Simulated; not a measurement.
# SnGeO2: a trial structure relaxed

Where does this trial cell of SnGeO2 go when cell and atoms are let free?

Computed with an electronic-structure code (DFT PBE, scalar-relativistic, plane waves, PAW, unless a step's input says otherwise).

### 1 The structure to begin with

Symmetry: P4/mmm, No. 123, tetragonal system. The conventional cell has a = 2.905 Å, b = 2.905 Å, c = 7.522 Å, α = 90.00°, β = 90.00°, γ = 90.00°. Sn (site symmetry 4/mmm) is surrounded by 8 O at 2.73 Å and 4 Sn at 2.91 Å. Ge (site symmetry 4/mmm) is surrounded by 8 O at 2.84 Å and 4 Ge at 2.91 Å. O (site symmetry 4mm) has 4 Sn at 2.73 Å and 4 Ge at 2.84 Å as nearest neighbours.

As a file:

```
CELL_PARAMETERS angstrom
2.90538 0.00000 0.00000
0.00000 2.90538 0.00000
0.00000 0.00000 7.52204
ATOMIC_POSITIONS crystal
Sn 0.00000 0.00000 0.00000
Ge 0.00000 0.00000 0.50000
O 0.50000 0.50000 0.23910
O 0.50000 0.50000 0.76090
```

A structure generator made this guess: species swapped into a database cell of AlVNi2 (P4/mmm, No. 123), with Sn on the Al sites, Ge on the V sites and O on the Ni sites. Its size is a rough estimate.

### 2 The guess as it stands, on a coarse mesh

File input.yaml:

```yaml
crystal:
  lattice:
    - [2.90538285, 0.0, 0.0]
    - [0.0, 2.90538285, 0.0]
    - [0.0, 0.0, 7.52204241]
  atoms:
    - { symbol: Sn, position: [0.0, 0.0, 0.0] }
    - { symbol: Ge, position: [0.0, 0.0, 0.5] }
    - { symbol: O, position: [0.5, 0.5, 0.239103] }
    - { symbol: O, position: [0.5, 0.5, 0.760897] }
basis:
  ecutwfc: 420
kpoints:
  mp_grid: { grid: [6, 6, 2] }
hamiltonian:
  xc: pbe
scf:
  occupations: { method: gaussian, width: 0.1 }
  lower_state_search: "off"
output:
  forces: true
  stress: true
  eigenvalues: true
```

Started as:

```console
$ dft run input.yaml --threads 1 --pin off --max-ram 2560MiB --backend cpu --events-out ev --progress --plain --runs-dir out
```

Standard output, shortened:

```text
Warning: RAYON_NUM_THREADS=1 ignored (pool sized by the plan → 1); use --threads N
[...]
Pseudopotentials: kind: paw
Pseudopotential: Sn, paw, valence charge 14, recommended cutoff 420 eV (normal), Sn.paw
Pseudopotential: Ge, paw, valence charge 14, recommended cutoff 420 eV (normal), Ge.paw
Pseudopotential: O, paw, valence charge 6, recommended cutoff 420 eV (normal), O.paw
Functional definition: PBE
[...]
Crystal: 4 atoms, lattice volume = 63.495 Å³
Basis set: ecut = 420 eV, 1237 PW (Γ), exchange–correlation on 40×40×108 points (8 copies of the dense FFT grid, shifted against one another)
Bands: 24, of which v1, the nominal top of the filled ones, is band 20 counted from 1 (19 counted from 0)
Symmetry: 16 space group operations
Space group: P4/mmm (ITA 123), of the structure as read, at distance tolerance 4.0e-5 Å
k-points: 20 of 72
[...]
SCF iter   1: F=—  HF=-11448.965047 eV  |F-HF|=—  |Δ(HF+E_count)|=         —  Δρ=7.19e-3  dr2=4.34e-2  ethr=1.77e-3  ⟨swp⟩=5.6  Hψ=2040  notcnv=0
[...]
SCF iter   8: F=-11448.957636 eV  HF=-11448.957636 eV  |F-HF|=4.24e-10  |Δ(HF+E_count)|=   1.58e-8  Δρ=3.27e-6  dr2=1.05e-8  ethr=2.50e-10  ⟨swp⟩=5.0  Hψ=1704  notcnv=0
[...]
SCF converged after 8 iterations
Free energy (F): -11448.957636 eV
[...]
E sigma→0 (E₀):  -11448.952963 eV
Entropy (-TS):   -0.009346 eV (-2.337 meV/atom)
Fermi energy:    8.377402 eV
[...]
--- Forces (eV/Å), atoms counted from 1 ---
  atom   1  Sn     0.00000000     0.00000000     0.00000000
  atom   2  Ge     0.00000000     0.00000000     0.00000000
  atom   3  O      0.00000000     0.00000000     0.27910465
  atom   4  O      0.00000000     0.00000000    -0.27910465
[...]
--- Stress (GPa, compression-positive) ---
        3.298890       0.000000       0.000000
        0.000000       3.298890       0.000000
        0.000000       0.000000     -32.557313
  P = ⅓ Tr σ = -8.6532 GPa (-86.532 kbar)
--- Band table (eV; the first three rows and the last of 20) ---
  k-point 0: bands = ["-16.8413", "-16.7924", "-16.7286", "-16.7286", "-16.7084", "-13.1810", "-12.8410", "-12.5667", "-12.5667", "-12.5568", "-8.5290", "-8.1478", "-1.6596", "0.2038", "5.1535", "7.7445", "7.7445", "8.0276", "8.0276", "8.6547", "9.0662", "13.7913", "15.0223", "15.0223"]
[...]
```

Run time: 1.8 s. Hardware: 1 thread of Intel Xeon at 2.70GHz, shared host; peak memory 0.37 GiB.

Read-out: pressure -8.7 GPa, largest force 0.28 eV/Å, gap on this mesh none (metal). A guess like this is first relaxed loosely on the coarse mesh.

### 3 Rough relaxation on the coarse mesh

input.yaml, as its differences from that of step 2:

```diff
@@ -23 +23,6 @@
   eigenvalues: true
+relax:
+  adjacent_minimum: "off"
+  f_tol: 0.04
+  max_steps: 70
+  cell: { stress_tol: 0.4 }
```

Started as:

```console
$ dft run input.yaml --threads 1 --pin off --max-ram 2560MiB --backend cpu --events-out ev --progress --plain --runs-dir out
```

Standard output:

```text
Warning: RAYON_NUM_THREADS=1 ignored (pool sized by the plan → 1); use --threads N
Engine: dft, x86_64-unknown-linux-gnu
[... 5 set-up lines as earlier in the session ...]
  parameter kappa = 0.804
  parameter beta = 0.06672455060314922
  exchange = pbe_x(kappa = kappa, mu = beta*pi^2/3)
  correlation = pbe_c(beta = beta)
Crystal: 4 atoms, lattice volume = 63.495 Å³
Basis set: ecut = 420 eV, 1237 PW (Γ), exchange–correlation on 40×40×108 points (8 copies of the dense FFT grid, shifted against one another)
Bands: 24, of which v1, the nominal top of the filled ones, is band 20 counted from 1 (19 counted from 0)
[... 2 set-up lines as earlier in the session ...]
k-points: 20 of 72
Non-local potential: Sn, projectors of the file, l = 0: 2, l = 1: 2, l = 2: 2, l = 3: 2
Non-local potential: Ge, projectors of the file, l = 0: 2, l = 1: 2, l = 2: 3, l = 3: 1
Non-local potential: O, projectors of the file, l = 0: 2, l = 1: 2, l = 2: 1
PAW form: soft (Blöchl's): semilocal exchange-correlation on the pseudo side does not see the compensation charge
PAW one-centre angular grid: Sn, 590 points (default); XC on 64 Gauss nodes
PAW one-centre angular grid: Ge, 590 points (default); XC on 64 Gauss nodes
PAW one-centre angular grid: O, 110 points (default); XC on 64 Gauss nodes
Initial density: superposition of atomic densities (neutral atoms: chi_scale 0, normalization atom), corrected by the library's trained network
Initial wavefunctions: pseudopotential atomic-orbital guess
Functional: x = pbe(κ = 0.804, μ = 0.2195149727645171), c = pbe(β = 0.06672455060314922)
SCF iter   1: F=—  HF=-11448.965047 eV  |F-HF|=—  |Δ(HF+E_count)|=         —  Δρ=7.19e-3  dr2=4.34e-2  ethr=1.77e-3  ⟨swp⟩=5.6  Hψ=2040  notcnv=0
preconditioner: auto → Resta (q_TF=auto, 2.526 Å⁻¹)  ε∞=3.9  [insulator: Δε(μ)=0.111 eV  Ē_g=17.376 eV  σ=0.100 eV  W_gap=0.53  n_scr=18 (ndim 8)  ℏωp=29.5 eV  f_vac=0.000  D(μ)=1.79/eV (n_scr^D=8)  ε∞_Penn≈3.9]
SCF iter   2: F=—  HF=-11448.958904 eV  |F-HF|=—  |Δ(HF+E_count)|=   6.14e-3  Δρ=3.59e-3  dr2=9.13e-3  ethr=1.09e-4  ⟨swp⟩=1.1  Hψ=642  notcnv=0
preconditioner: auto → Kerker (q_TF=auto, 2.526 Å⁻¹)  [metal: Δε(μ)=0.105 eV  Ē_g=17.352 eV  σ=0.100 eV  W_gap=0.49  n_scr=18 (ndim 8)  ℏωp=29.5 eV  f_vac=0.000  D(μ)=1.83/eV (n_scr^D=8)]
SCF iter   3: F=—  HF=-11448.957909 eV  |F-HF|=—  |Δ(HF+E_count)|=   9.95e-4  Δρ=6.88e-4  dr2=4.18e-4  ethr=2.28e-5  ⟨swp⟩=2.2  Hψ=842  notcnv=0
SCF iter   4: F=—  HF=-11448.957777 eV  |F-HF|=—  |Δ(HF+E_count)|=   1.32e-4  Δρ=3.69e-4  dr2=2.06e-4  ethr=1.04e-6  ⟨swp⟩=2.8  Hψ=823  notcnv=0
SCF iter   5: F=—  HF=-11448.957761 eV  |F-HF|=—  |Δ(HF+E_count)|=   1.62e-5  Δρ=1.84e-4  dr2=6.30e-5  ethr=5.15e-7  ⟨swp⟩=2.9  Hψ=890  notcnv=0
SCF iter   6: F=—  HF=-11448.957638 eV  |F-HF|=—  |Δ(HF+E_count)|=   1.23e-4  Δρ=6.56e-5  dr2=6.75e-6  ethr=1.57e-7  ⟨swp⟩=2.4  Hψ=776  notcnv=0
SCF iter   7: F=—  HF=-11448.957636 eV  |F-HF|=—  |Δ(HF+E_count)|=   1.51e-6  Δρ=1.53e-5  dr2=2.72e-7  ethr=1.69e-8  ⟨swp⟩=2.1  Hψ=852  notcnv=0
SCF iter   8: F=-11448.957636 eV  HF=-11448.957636 eV  |F-HF|=4.26e-10  |Δ(HF+E_count)|=   1.59e-8  Δρ=3.27e-6  dr2=1.05e-8  ethr=2.50e-10  ⟨swp⟩=5.0  Hψ=1700  notcnv=0
SCF 1 converged in 8 iterations: F = -11448.957636 eV  dr2 = 1.05e-8
relax step   1: F+E_penalty+E_count = -11448.95763619 eV  Δ(F+E_penalty+E_count) = +0.000e0 eV  max|allowed force component| = 2.791e-1 eV/Å  Δτ_max = 0.0000 Å  P = -8.653 GPa  Ω = 63.495 Å³  (8 SCF iters, dr2 threshold 1.00e-7 eV, accepted)
Crystal: 4 atoms, lattice volume = 61.086 Å³
Basis set: ecut = 420 eV, 1171 PW (Γ), exchange–correlation on 40×40×108 points (8 copies of the dense FFT grid, shifted against one another)
Initial density: handed on by an earlier stage of this run
Initial wavefunctions: those handed on with the density
iter 1 solved again at ethr=9.20e-5 eV; its pass at ethr=3.10e-3 eV (dr2=3.68e-2 eV) is discarded
SCF iter   1: F=—  HF=-11449.579120 eV  |F-HF|=—  |Δ(HF+E_count)|=         —  Δρ=8.12e-3  dr2=3.70e-2  ethr=9.20e-5  ⟨swp⟩=1.1  Hψ=2611  notcnv=0
preconditioner: auto → Kerker (q_TF=auto, 2.542 Å⁻¹)  [metal: Δε(μ)=0.078 eV  Ē_g=17.593 eV  σ=0.100 eV  W_gap=0.40  n_scr=16 (ndim 8)  ℏωp=30.0 eV  f_vac=0.000  D(μ)=1.51/eV (n_scr^D=4)]
SCF iter   2: F=—  HF=-11449.575243 eV  |F-HF|=—  |Δ(HF+E_count)|=   3.88e-3  Δρ=3.85e-3  dr2=1.11e-2  ethr=9.20e-5  ⟨swp⟩=1.0  Hψ=480  notcnv=0
SCF iter   3: F=—  HF=-11449.574161 eV  |F-HF|=—  |Δ(HF+E_count)|=   1.08e-3  Δρ=6.88e-4  dr2=9.01e-4  ethr=2.78e-5  ⟨swp⟩=1.5  Hψ=504  notcnv=0
SCF iter   4: F=—  HF=-11449.574137 eV  |F-HF|=—  |Δ(HF+E_count)|=   2.38e-5  Δρ=2.72e-4  dr2=1.19e-4  ethr=2.25e-6  ⟨swp⟩=2.0  Hψ=667  notcnv=0
SCF iter   5: F=—  HF=-11449.573999 eV  |F-HF|=—  |Δ(HF+E_count)|=   1.38e-4  Δρ=1.28e-4  dr2=2.56e-5  ethr=2.97e-7  ⟨swp⟩=2.0  Hψ=784  notcnv=0
SCF iter   6: F=—  HF=-11449.573994 eV  |F-HF|=—  |Δ(HF+E_count)|=   5.07e-6  Δρ=3.18e-5  dr2=1.73e-6  ethr=6.39e-8  ⟨swp⟩=2.2  Hψ=700  notcnv=0
SCF iter   7: F=-11449.573994 eV  HF=-11449.573994 eV  |F-HF|=4.17e-9  |Δ(HF+E_count)|=   2.37e-7  Δρ=7.44e-6  dr2=3.64e-8  ethr=1.00e-9  ⟨swp⟩=5.7  Hψ=1872  notcnv=0
SCF 2 converged in 7 iterations: F = -11449.573994 eV  dr2 = 3.64e-8
relax step   2: F+E_penalty+E_count = -11449.57399372 eV  Δ(F+E_penalty+E_count) = -6.164e-1 eV  max|allowed force component| = 4.498e-1 eV/Å  Δτ_max = 0.0186 Å  P = -6.967 GPa  Ω = 61.086 Å³  energy of the carried Pulay correction = +6.637e-3 eV  (7 SCF iters, dr2 threshold 4.00e-7 eV, accepted)
Crystal: 4 atoms, lattice volume = 58.461 Å³
Basis set: ecut = 420 eV, 1123 PW (Γ), exchange–correlation on 40×40×108 points (8 copies of the dense FFT grid, shifted against one another)
iter 1 solved again at ethr=7.26e-5 eV; its pass at ethr=3.10e-3 eV (dr2=2.90e-2 eV) is discarded
SCF iter   1: F=—  HF=-11450.083488 eV  |F-HF|=—  |Δ(HF+E_count)|=         —  Δρ=7.76e-3  dr2=2.92e-2  ethr=7.26e-5  ⟨swp⟩=1.1  Hψ=2617  notcnv=0
preconditioner: auto → none  [insulator: Δε(μ)=0.273 eV  Ē_g=17.825 eV  σ=0.100 eV  W_gap=0.83  n_scr=16 (ndim 8)  ℏωp=30.7 eV  f_vac=0.000  D(μ)=0.64/eV (n_scr^D=2)  ε∞_Penn≈4.0]
SCF iter   2: F=—  HF=-11450.079103 eV  |F-HF|=—  |Δ(HF+E_count)|=   4.39e-3  Δρ=3.11e-3  dr2=3.13e-3  ethr=7.26e-5  ⟨swp⟩=2.0  Hψ=577  notcnv=0
SCF iter   3: F=—  HF=-11450.079036 eV  |F-HF|=—  |Δ(HF+E_count)|=   6.73e-5  Δρ=1.12e-3  dr2=5.66e-4  ethr=7.83e-6  ⟨swp⟩=2.0  Hψ=592  notcnv=0
SCF iter   4: F=—  HF=-11450.079031 eV  |F-HF|=—  |Δ(HF+E_count)|=   4.93e-6  Δρ=2.61e-4  dr2=1.34e-5  ethr=1.42e-6  ⟨swp⟩=2.0  Hψ=580  notcnv=0
SCF iter   5: F=—  HF=-11450.078958 eV  |F-HF|=—  |Δ(HF+E_count)|=   7.22e-5  Δρ=3.28e-5  dr2=3.86e-7  ethr=3.34e-8  ⟨swp⟩=2.2  Hψ=663  notcnv=0
SCF iter   6: F=-11450.078958 eV  HF=-11450.078958 eV  |F-HF|=2.35e-8  |Δ(HF+E_count)|=   5.76e-8  Δρ=7.42e-6  dr2=1.27e-8  ethr=9.65e-10  ⟨swp⟩=3.0  Hψ=1897  notcnv=0
SCF 3 converged in 6 iterations: F = -11450.078958 eV  dr2 = 1.27e-8
relax step   3: F+E_penalty+E_count = -11450.07895848 eV  Δ(F+E_penalty+E_count) = -5.050e-1 eV  max|allowed force component| = 5.365e-1 eV/Å  Δτ_max = 0.0447 Å  P = -4.155 GPa  Ω = 58.461 Å³  energy of the carried Pulay correction = +1.417e-2 eV  (6 SCF iters, dr2 threshold 4.00e-7 eV, accepted)
[... 12 lines left out ...]
relax step   4: F+E_penalty+E_count = -11450.42392916 eV  Δ(F+E_penalty+E_count) = -3.450e-1 eV  max|allowed force component| = 3.121e-1 eV/Å  Δτ_max = 0.0658 Å  P = -0.825 GPa  Ω = 56.081 Å³  energy of the carried Pulay correction = +2.128e-2 eV  (6 SCF iters, dr2 threshold 4.00e-7 eV, accepted)
[... 12 lines left out ...]
relax step   5: F+E_penalty+E_count = -11450.53687821 eV  Δ(F+E_penalty+E_count) = -1.129e-1 eV  max|allowed force component| = 5.388e-2 eV/Å  Δτ_max = 0.0590 Å  P = +1.032 GPa  Ω = 55.095 Å³  energy of the carried Pulay correction = +2.431e-2 eV  (7 SCF iters, dr2 threshold 4.00e-7 eV, accepted)
[... 12 lines left out ...]
relax step   6: F+E_penalty+E_count = -11450.53445822 eV  Δ(F+E_penalty+E_count) = +2.420e-3 eV  max|allowed force component| = 5.252e-2 eV/Å  Δτ_max = 0.0197 Å  P = -0.922 GPa  Ω = 56.087 Å³  energy of the carried Pulay correction = +2.126e-2 eV  (6 SCF iters, dr2 threshold 4.00e-7 eV, accepted)
[... 12 lines left out ...]
relax step   7: F+E_penalty+E_count = -11450.53814348 eV  Δ(F+E_penalty+E_count) = -3.685e-3 eV  max|allowed force component| = 3.190e-3 eV/Å  Δτ_max = 0.0109 Å  P = +0.050 GPa  Ω = 55.591 Å³  energy of the carried Pulay correction = +2.278e-2 eV  (6 SCF iters, dr2 threshold 4.00e-7 eV, accepted)
Basis set: ecut = 420 eV, 1069 PW (Γ), exchange–correlation on 48×48×90 points (8 copies of the dense FFT grid, shifted against one another)
Initial wavefunctions: pseudopotential atomic-orbital guess (no wavefunctions were taken with the density)
iter 1 solved again at ethr=1.21e-7 eV; its pass at ethr=3.10e-3 eV (dr2=4.83e-5 eV) is discarded
SCF iter   1: F=—  HF=-11450.538089 eV  |F-HF|=—  |Δ(HF+E_count)|=         —  Δρ=9.45e-4  dr2=2.39e-5  ethr=1.21e-7  ⟨swp⟩=3.0  Hψ=3128  notcnv=0
preconditioner: auto → none  [insulator: Δε(μ)=0.127 eV  Ē_g=18.038 eV  σ=0.100 eV  W_gap=0.62  n_scr=16 (ndim 8)  ℏωp=31.5 eV  f_vac=0.000  D(μ)=0.64/eV (n_scr^D=2)  ε∞_Penn≈4.0]
SCF iter   2: F=—  HF=-11450.539807 eV  |F-HF|=—  |Δ(HF+E_count)|=   1.72e-3  Δρ=4.70e-4  dr2=5.50e-6  ethr=5.97e-8  ⟨swp⟩=2.8  Hψ=879  notcnv=0
SCF iter   3: F=—  HF=-11450.540338 eV  |F-HF|=—  |Δ(HF+E_count)|=   5.31e-4  Δρ=5.26e-5  dr2=3.95e-7  ethr=1.38e-8  ⟨swp⟩=2.0  Hψ=682  notcnv=0
SCF iter   4: F=—  HF=-11450.540344 eV  |F-HF|=—  |Δ(HF+E_count)|=   5.29e-6  Δρ=9.84e-6  dr2=1.02e-8  ethr=9.88e-10  ⟨swp⟩=2.0  Hψ=882  notcnv=0
iter 5 did not close the SCF: its close was put off for the readings that it lacked (scf_convergence_deferred on its scf_iter line)
SCF iter   5: F=-11450.540344 eV  HF=-11450.540344 eV  |F-HF|=1.14e-9  |Δ(HF+E_count)|=   1.38e-7  Δρ=1.91e-6  dr2=9.17e-10  ethr=2.56e-11  ⟨swp⟩=2.0  Hψ=682  notcnv=0
SCF iter   6: F=-11450.540344 eV  HF=-11450.540344 eV  |F-HF|=8.00e-11  |Δ(HF+E_count)|=   1.54e-9  Δρ=3.90e-7  dr2=1.53e-10  ethr=2.29e-12  ⟨swp⟩=2.8  Hψ=1612  notcnv=0
SCF 8 converged in 6 iterations: F = -11450.540344 eV  dr2 = 1.53e-10
relax step   8: F+E_penalty+E_count = -11450.54034377 eV  Δ(F+E_penalty+E_count) = -2.200e-3 eV  max|allowed force component| = 2.443e-3 eV/Å  Δτ_max = 0.0000 Å  P = +0.077 GPa  Ω = 55.591 Å³  stress off target by 2.53e-1 GPa  SCF on the basis re-selected at this cell (its energy is not comparable with the rows above)  (6 SCF iters)
basis re-selected at this cell: Δ(F+E_penalty+E_count) = -2.200e-3 eV, ΔP = +0.027 GPa vs the last step (what re-selecting the basis moved, of the pressure what is left beyond the Pulay correction that the steps carried, after the strain that the cell walked since its last selection, with what the two solves' SCF thresholds leave and, on support functions, any second-order correction that the steps lacked; it is no measure of the basis error at this ecutwfc). The dense FFT grid was sized anew with the basis: this SCF ran on 24×24×45 points, the steps before it on 20×20×54, so part of this shift can come from that change (see relax.cell in the input reference). This SCF's stress stands 2.53e-1 GPa from its target on what of the cell is left free (relax.cell.stress_tol is 4.00e-1 GPa) and its largest allowed force component is 2.44e-3 eV/Å (relax.f_tol is 4.00e-2 eV/Å): within both
SCF converged after 6 iterations
Free energy (F): -11450.540344 eV
Harris-Foulkes:  -11450.540344 eV  (|F-HF|=8.00e-11)
Internal energy: -11450.537119 eV  (E = F + TS)
E sigma→0 (E₀):  -11450.538732 eV
Entropy (-TS):   -0.003224 eV (-0.806 meV/atom)
Fermi energy:    10.677487 eV
--- Per-component energies (eV) ---
  E_band       = -160.938241
  E_kinetic    = 638.892933
  E_local      = -3256.094711  (includes V_loc(G=0)·N_el)
  E_nonlocal   = 475.085184
  E_hartree    = 1523.505551
  E_xc         = -606.210015
  E_vxc        = -348.795977  (∫ρ·V_xc dr)
  E_paw        = -6458.949163  (= ΣΔE_a)
  E_vpaw       = -717.041669  (= ΣTr[D̂ρ^β])
  E_aug_tail   = 0.005034  (compensation charges beyond the density's cutoff)
  E_ewald      = -3766.771931
  E_smearing   = -0.003224  (= −TS)
  E_closure    = -0.000000  (closes the sum)
  Σ components = -11450.540344   (vs F -11450.540344, Δ=0.00e0)
--- Forces (eV/Å), atoms counted from 1 ---
  atom   1  Sn    -0.00000000     0.00000000     0.00000000
  atom   2  Ge     0.00000000     0.00000000     0.00000000
  atom   3  O      0.00000000     0.00000000     0.00244266
  atom   4  O      0.00000000     0.00000000    -0.00244266
  max |Σ_I F_I| component: 4.34e-19 eV/Å
--- Stress (GPa, compression-positive) ---
        0.242376       0.000000       0.000000
        0.000000       0.242376       0.000000
        0.000000       0.000000      -0.253434
  P = ⅓ Tr σ = 0.0771 GPa (0.771 kbar)
--- Band table (eV; the first three rows and the last of 20) ---
  k-point 0: bands = ["-14.1480", "-14.1244", "-14.0666", "-14.0666", "-14.0471", "-10.9465", "-10.7564", "-10.5310", "-10.5310", "-10.4845", "-7.3797", "-6.5385", "1.4222", "3.1606", "8.3576", "8.4124", "8.4124", "9.1971", "9.1971", "9.9713", "11.2276", "17.4872", "17.4872", "18.6530"]
  k-point 1: bands = ["-14.1480", "-14.1229", "-14.0664", "-14.0664", "-14.0471", "-10.9465", "-10.7571", "-10.5313", "-10.5313", "-10.4845", "-7.0610", "-6.9267", "2.2391", "2.4497", "8.3336", "8.7192", "8.7192", "8.8448", "8.8448", "8.9781", "13.9813", "14.5891", "17.6972", "17.6972"]
  k-point 2: bands = ["-14.1374", "-14.1153", "-14.0753", "-14.0658", "-14.0529", "-10.8908", "-10.7175", "-10.5809", "-10.5273", "-10.5136", "-7.1938", "-6.3887", "1.8443", "2.7913", "7.4583", "8.4689", "8.5554", "8.5910", "9.2492", "10.4291", "11.7101", "15.6873", "16.1229", "17.6538"]
  k-point 19: bands = ["-14.1092", "-14.0908", "-14.0908", "-14.0801", "-14.0309", "-10.8064", "-10.6535", "-10.6535", "-10.5427", "-10.3818", "-5.9057", "-5.7325", "5.4774", "5.9940", "5.9940", "6.1407", "6.1407", "7.5054", "8.1312", "8.5372", "12.6183", "12.6183", "13.0967", "13.0967"]
--- Relaxed structure (7 steps of the walk, 7 accepted, 1 SCFs on fresh bases) ---
  F+E_penalty+E_count = -11450.54034377 eV   max|allowed force component| = 2.443e-3 eV/Å   (the final SCF, on the basis selected at the relaxed cell)
  cell:  # Å, volume = 55.5908 Å³
    - [3.0221220660459958, -2.1038798863676294e-34, 0.0]
    - [-2.8051731818235055e-34, 3.0221220660459958, 0.0]
    - [0.0, 0.0, 6.086659534012368]
  atoms:
    - { symbol: Sn, position: [-3.6251433725395937e-35, 5.793755925755244e-36, -5.765466948413572e-19] }
    - { symbol: Ge, position: [2.0715104985940535e-36, -2.2333472562967142e-36, 0.4999999999999999] }
    - { symbol: O, position: [0.5, 0.5, 0.26294668178917313] }
    - { symbol: O, position: [0.5, 0.5, 0.7370533182108266] }
```

Wall time 18 s (1 thread of Intel Xeon at 2.70GHz, shared host); peak memory 0.39 GiB.

Relaxation path:

```csv
step,E - E(step 1) (eV/cell),largest force component (eV/Å),pressure (GPa),volume (Å³)
1,0.0000,0.2791,-8.65,63.50
2,-0.6164,0.4498,-6.97,61.09
3,-1.1213,0.5365,-4.16,58.46
4,-1.4663,0.3121,-0.83,56.08
5,-1.5792,0.0539,1.03,55.10
6,-1.5768,0.0525,-0.92,56.09
7,-1.5805,0.0032,0.05,55.59
8,-1.5827,0.0024,0.08,55.59
```

Step 1 is the start. Step 8 repeats the geometry before it on a plane-wave basis chosen anew for that cell, so its energy need not be comparable with the rows above. The walk judges its steps with a correction for the finite basis (Pulay term) that this column leaves out, so accepted steps can climb here and lower ones be refused.

|  | before | after | change |
| --- | --- | --- | --- |
| a (Å) | 2.905 | 3.022 | +4.0 % |
| b (Å) | 2.905 | 3.022 | +4.0 % |
| c (Å) | 7.522 | 6.087 | -19.1 % |
| volume (Å³/atom) | 15.87 | 13.90 | -12.4 % |
| shortest distance (Å) | 2.730 | 2.578 | -5.6 % |
| space group (0.01 Å) | P4/mmm | P4/mmm | same |

Forces and stress were held to the start's 16 operations: a distortion of lower symmetry was not tested.

[end of part 1 of 2]
